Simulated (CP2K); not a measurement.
# ICl (SMILES ClI): revPBE-D3(BJ)/TZV2P-MOLOPT-PBE-GTH (core potential)

What is the vertical singlet–triplet gap of ICl at revPBE-D3(BJ)/TZV2P-MOLOPT-PBE-GTH (core potential)? 

Program for the calculation: CP2K 2026.2.

1 further run of the same task is left out (set aside as unsound or not needed).

## (1) The molecule

ICl: 2 atoms, total charge 0, spin state singlet. As SMILES, `ClI`. Geometry: relaxed at PBE0-D4/def2-TZVP.

Bond lengths: Cl1–I2 2.312 Å.

## (2) The energy at revPBE-D3(BJ)/TZV2P-MOLOPT-PBE-GTH (core potential)

molecule.xyz

```xyz
2

Cl     0.000000     0.000000    -0.002580
I      0.000000     0.000000     2.309100
```

gas.inp

```
&GLOBAL
 PROJECT gas
 RUN_TYPE ENERGY
 PRINT_LEVEL MEDIUM
&END GLOBAL

&FORCE_EVAL
 METHOD QS
 &DFT
  BASIS_SET_FILE_NAME BASIS_MOLOPT_UZH
  POTENTIAL_FILE_NAME POTENTIAL_UZH
  CHARGE 0
  MULTIPLICITY 1
  &QS
   METHOD GPW
   EPS_DEFAULT 1.0E-10
  &END QS
  &MGRID
   CUTOFF 400
   REL_CUTOFF 50
   NGRIDS 4
  &END MGRID
  ! no periodic images
  &POISSON
   PERIODIC NONE
   POISSON_SOLVER MULTIPOLE
  &END POISSON
  ! SCF settings
  &SCF
   SCF_GUESS ATOMIC
   EPS_SCF 1.0E-06
   MAX_SCF 150
   ADDED_MOS 3
   &DIAGONALIZATION
    ALGORITHM STANDARD
   &END DIAGONALIZATION
   &MIXING
    METHOD DIRECT_P_MIXING
    ALPHA 0.4
   &END MIXING
  &END SCF
  ! exchange and correlation
  &XC
   &XC_FUNCTIONAL
    &PBE
     PARAMETRIZATION REVPBE
    &END PBE
   &END XC_FUNCTIONAL
   &VDW_POTENTIAL
    POTENTIAL_TYPE PAIR_POTENTIAL
    &PAIR_POTENTIAL
     TYPE DFTD3(BJ)
     PARAMETER_FILE_NAME dftd3.dat
     REFERENCE_FUNCTIONAL revPBE
     R_CUTOFF 15
    &END PAIR_POTENTIAL
   &END VDW_POTENTIAL
  &END XC
  ! extra output
  &PRINT
   &MOMENTS
    PERIODIC F
    REFERENCE COM
    MAX_MOMENT 1
   &END MOMENTS
   &MO ON
    ENERGIES T
    OCCUPATION_NUMBERS T
    NDIGITS 6
    &EACH
     QS_SCF 0
    &END EACH
    ADD_LAST NUMERIC
   &END MO
   &HIRSHFELD OFF
   &END HIRSHFELD
  &END PRINT
 &END DFT
 ! structure
 &SUBSYS
  &CELL
   ABC [angstrom] 7 7 9.3
   PERIODIC NONE
  &END CELL
  &TOPOLOGY
   COORD_FILE_NAME molecule.xyz
   COORD_FILE_FORMAT XYZ
   &CENTER_COORDINATES
   &END CENTER_COORDINATES
  &END TOPOLOGY
  &KIND Cl
   BASIS_SET TZV2P-MOLOPT-PBE-GTH-q7
   POTENTIAL GTH-PBE-q7
  &END KIND
  &KIND I
   BASIS_SET TZV2P-MOLOPT-PBE-GTH-q7
   POTENTIAL GTH-PBE-q7
  &END KIND
 &END SUBSYS
&END FORCE_EVAL
```

Run with:

```sh
$ OMP_NUM_THREADS=1 cp2k.psmp -i gas.inp -o gas.out
```

Log:

```text
CP2K| version string:                                       CP2K version 2026.2
[...]
 GLOBAL| Method name                                                        CP2K
[...]
 GLOBAL| Run type                                                         ENERGY
[...]
 DFT| Spin restricted Kohn-Sham (RKS) calculation                            RKS
 DFT| Multiplicity                                                             1
[...]
 DFT| Charge                                                                   0
[...]
 FUNCTIONAL| PBE:
[...]
 QS| Method:                                                                 GPW
[...]
 QS| Density cutoff [a.u.]:                                                200.0
[...]
 QS| Relative density cutoff [a.u.]:                                        25.0
[...]
                             - Atoms:                                          2
[...]
                             - Spherical basis functions:                     58
[...]
 Number of electrons:                                                         14
[...]
     1 P_Mix/Diag. 0.40E+00    0.9     1.12709918       -26.5136939171 -2.65E+01
[...]
    12 DIIS/Diag.  0.72E-06    1.0     0.00000076       -26.4647781290 -4.09E-12
  *** SCF run converged in    12 steps ***
[...]
  Overlap energy of the core charge distribution:               0.00000000348431
  Self energy of the core charge distribution:                -58.38495938050556
  Core Hamiltonian energy:                                     12.64767916090896
  Hartree energy:                                              24.44576821655967
  Exchange-correlation energy:                                 -5.17012306941082
  Dispersion energy:                                           -0.00314306004189
  Total energy:                                               -26.46477812900532
[...]
                     Mulliken Population Analysis
 #  Atom  Element  Kind  Atomic population                           Net charge
       1     Cl       1          7.199990                             -0.199990
       2     I        2          6.800010                              0.199990
 # Total charge                             14.000000                 -0.000000
[...]
  Dipole moment [Debye]
    X=  0.5320396E-11 Y=  0.5301602E-11 Z=  0.9752264E+00  Total=      0.9752264
 ENERGY| Total FORCE_EVAL ( QS ) energy [hartree]            -26.464778129005321
[...]
```

It took 13 s on 1 thread of Arm Neoverse N1, shared host; peak memory 0.49 GiB.

## (3) The triplet at the same level

mol.inp

```
&GLOBAL
 PROJECT_NAME mol
 RUN_TYPE ENERGY
 PRINT_LEVEL MEDIUM
&END GLOBAL
&FORCE_EVAL
 METHOD QUICKSTEP
 &DFT
  BASIS_SET_FILE_NAME BASIS_MOLOPT_UZH
  POTENTIAL_FILE_NAME POTENTIAL_UZH
  CHARGE 0
  MULTIPLICITY 3
  UKS T
  # Quickstep
  &QS
   METHOD GPW
   EPS_DEFAULT 1.0E-10
  &END QS
  # real-space grids
  &MGRID
   CUTOFF 400
   REL_CUTOFF 50
   NGRIDS 4
  &END MGRID
  &POISSON
   PERIODIC NONE
   POISSON_SOLVER MULTIPOLE
  &END POISSON
  &SCF
   SCF_GUESS ATOMIC
   EPS_SCF 1.0E-06
   MAX_SCF 40
   &OT ON
    MINIMIZER CG
    PRECONDITIONER FULL_SINGLE_INVERSE
   &END OT
   &OUTER_SCF
    EPS_SCF 1.0E-06
    MAX_SCF 5
   &END OUTER_SCF
  &END SCF
  # functional
  &XC
   &XC_FUNCTIONAL
    &PBE
     PARAMETRIZATION REVPBE
    &END PBE
   &END XC_FUNCTIONAL
   &VDW_POTENTIAL
    POTENTIAL_TYPE PAIR_POTENTIAL
    &PAIR_POTENTIAL
     TYPE DFTD3(BJ)
     PARAMETER_FILE_NAME dftd3.dat
     REFERENCE_FUNCTIONAL revPBE
     R_CUTOFF 15
    &END PAIR_POTENTIAL
   &END VDW_POTENTIAL
  &END XC
  # extra output
  &PRINT
   &MOMENTS
    PERIODIC F
    REFERENCE COM
    MAX_MOMENT 1
   &END MOMENTS
   &MO_CUBES
    NLUMO 1
    NHOMO -1
    WRITE_CUBE F
   &END MO_CUBES
   &HIRSHFELD OFF
   &END HIRSHFELD
  &END PRINT
 &END DFT
 # atoms, cell and kinds
 &SUBSYS
  &CELL
   ABC [angstrom] 7 7 9.3
   PERIODIC NONE
  &END CELL
  &COORD
   UNIT bohr
   Cl     0.0000000     0.0000000    -0.0048755
   I      0.0000000     0.0000000     4.3635666
  &END COORD
  &TOPOLOGY
   &CENTER_COORDINATES
   &END CENTER_COORDINATES
  &END TOPOLOGY
  &KIND Cl
   BASIS_SET TZV2P-MOLOPT-PBE-GTH-q7
   POTENTIAL GTH-PBE-q7
  &END KIND
  &KIND I
   BASIS_SET TZV2P-MOLOPT-PBE-GTH-q7
   POTENTIAL GTH-PBE-q7
  &END KIND
 &END SUBSYS
&END FORCE_EVAL
```

Run with:

```sh
$ OMP_NUM_THREADS=1 cp2k.psmp mol.inp > mol.out
```

Log:

```text
CP2K| version string:                                       CP2K version 2026.2
[...]
 GLOBAL| Method name                                                        CP2K
[...]
 GLOBAL| Run type                                                         ENERGY
[...]
 DFT| Spin unrestricted (spin-polarized) Kohn-Sham calculation               UKS
 DFT| Multiplicity                                                             3
[...]
 DFT| Charge                                                                   0
[...]
 FUNCTIONAL| PBE:
[...]
 QS| Method:                                                                 GPW
[...]
 QS| Density cutoff [a.u.]:                                                200.0
[...]
 QS| Relative density cutoff [a.u.]:                                        25.0
[...]
                             - Atoms:                                          2
[...]
                             - Spherical basis functions:                     58
[...]
 Number of electrons:                                                          8
[...]
     1 OT CG       0.80E-01    1.6     0.02883086       -26.2504013901 -2.63E+01
[...]
     5 OT CG       0.20E+00    1.7     0.00000077       -26.3912026509 -1.36E-10
  *** SCF run converged in     5 steps ***
[...]
  Overlap energy of the core charge distribution:               0.00000000348431
  Self energy of the core charge distribution:                -58.38495938050556
  Core Hamiltonian energy:                                     12.80683971548790
  Hartree energy:                                              24.37710938469615
  Exchange-correlation energy:                                 -5.18704931397675
  Dispersion energy:                                           -0.00314306004250
  Total energy:                                               -26.39120265085645
[...]
                     Mulliken Population Analysis
 #  Atom  Element  Kind  Atomic population (alpha,beta) Net charge  Spin moment
       1     Cl       1         3.922060     3.260660    -0.182720     0.661401
       2     I        2         4.077940     2.739340     0.182720     1.338599
 # Total charge and spin        8.000000     6.000000    -0.000000     2.000000
[...]
  Dipole moment [Debye]
    X=  0.1410459E-05 Y= -0.6792872E-05 Z=  0.9932207E+00  Total=      0.9932207
[...]
 HOMO - LUMO gap [eV] :    0.146703
 ENERGY| Total FORCE_EVAL ( QS ) energy [hartree]            -26.391202650856446
[...]
```

Wall time 2.1 min (1 thread of Arm Neoverse N1, shared host); peak memory 0.59 GiB.

## (4) What came out

Level: revPBE-D3(BJ)/TZV2P-MOLOPT-PBE-GTH (core potential).

| quantity | value |
| --- | --- |
| singlet: total energy | -26.46478 Eh |
| singlet: dipole moment | 0.98 D |
| singlet: HOMO energy | -6.39 eV |
| singlet: LUMO energy | -4.10 eV |
| singlet: HOMO–LUMO gap | 2.28 eV |
| singlet: dispersion energy | -8.25 kJ/mol |
| triplet: total energy | -26.39120 Eh |
| triplet: dipole moment | 0.99 D |
| triplet: HOMO energy (highest over α and β) | -4.37 eV |
| triplet: dispersion energy | -8.25 kJ/mol |
| triplet: ⟨S²⟩ | 2.003 |
| vertical energy of the triplet above the singlet | 2.002 eV |

**Reading.** At this shape the triplet lies 2.00 eV (193 kJ/mol) above the singlet.
